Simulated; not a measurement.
This script for a rigid scan of one bond length of C₂H₄AlN, SMILES [AlH2][C]1=NC1 with the Python package of the program (0.2.0) holds a mistake.

Script `scan_c2h4aln.py`:
```python
# -*- coding: utf-8 -*-
"""Stretching a bond of C2H4AlN, the rest held rigid."""

import dft as az
import numpy as np

c2h4aln = (
    az.Crystal.molecule()
    .atom("Al", (-0.6173, 1.524, -0.1424))
    .atom("C", (0.186, -0.1454, 0.2974))
    .atom("N", (0.8869, -0.943, 1.1726))
    .atom("C", (0.586, -1.4063, -0.0158))
    .atom("H", (-1.4096, 1.7339, -1.5734))
    .atom("H", (-0.6141, 2.8005, 0.8786))
    .atom("H", (1.3687, -1.507, -0.7385))
    .atom("H", (-0.2944, -2.1139, 0.0658))
)

symbols = [site.symbol for site in c2h4aln.cartesian_sites]
start = np.array([site.position_ang for site in c2h4aln.cartesian_sites])
axis = (start[5] - start[0]) / np.linalg.norm(start[5] - start[0])
moving = [5]
lengths, energies = [1.438, 1.504, 1.569, 1.635, 1.7, 1.765, 1.831, 1.929], []
for length in lengths:
    xyz = start.copy()
    xyz[moving] += (length - np.linalg.norm(start[5] - start[0])) * axis
    point = az.Crystal.molecule()
    for symbol, xyz in zip(symbols, xyz):
        point = point.atom(symbol, xyz.tolist())
    calculation = (
        point.calculation()
        .basis(gaussian="def2-SVP")
        .functional("r2scan0")
        .stress()
    )
    report = calculation.run().report
    energies.append(report["free_energy_ev"])
    print(f"r = {length:6.3f} A  E = {energies[-1]:.5f} eV  <S^2> = {abs(report['mean_field']['state']['spin_squared']):.3f}")

# quartic fit about the minimum
fit = np.polynomial.Polynomial.fit(lengths, np.array(energies) - min(energies), 4).convert()
roots = [r.real for r in fit.deriv().roots() if abs(r.imag) < 1e-9 and fit.deriv(2)(r.real) > 0]
r_e = min(roots, key=lambda r: abs(r - lengths[int(np.argmin(energies))]))
print(f"minimum of the fit at {r_e:.4f} A, force constant {fit.deriv(2)(r_e):.2f} eV/A^2")
```

Running `python scan_c2h4aln.py` prints:
```text
Traceback (most recent call last):
  File "scan_c2h4aln.py", line 36, in <module>
    report = calculation.run().report
             ~~~~~~~~~~~~~~~^^
  ...
dft.RefusalError: invalid value for `basis.gaussian`: such a run doesn't read output.stress; remove what it names
```
(Library frames cut from the traceback.)

Why does it end like this?

The fault: a molecule has no stress. The change:

```diff
--- before
+++ after
@@ -33,3 +33,2 @@
         .functional("r2scan0")
-        .stress()
     )
```

The mended script runs so:

```console
$ python scan_c2h4aln.py
r =  1.438 A  E = -10213.29897 eV  <S^2> = 0.000
r =  1.504 A  E = -10213.42176 eV  <S^2> = 0.000
r =  1.569 A  E = -10213.46196 eV  <S^2> = 0.000
r =  1.635 A  E = -10213.43923 eV  <S^2> = 0.000
r =  1.700 A  E = -10213.36869 eV  <S^2> = 0.000
r =  1.765 A  E = -10213.26177 eV  <S^2> = 0.000
r =  1.831 A  E = -10213.12523 eV  <S^2> = 0.000
r =  1.929 A  E = -10212.88588 eV  <S^2> = 0.000
minimum of the fit at 1.5761 A, force constant 14.35 eV/A^2
```

Caveats:
- Total energies depend on the basis set; only differences at equal settings carry meaning.
- The rest of the molecule is held rigid at a force-field or estimated start geometry, and the basis set is modest; single-reference methods fail as a bond breaks.
- The orbitals are restricted, so S² is zero by construction.
- Hardware and time: 25 s on 1 thread of Arm Neoverse V2 (shared host), peak memory 0.23 GiB.

(A comment or docstring line of the script was reworded after the run, the code is as it ran; lines on the test bed's own set-up are left out of the output.)
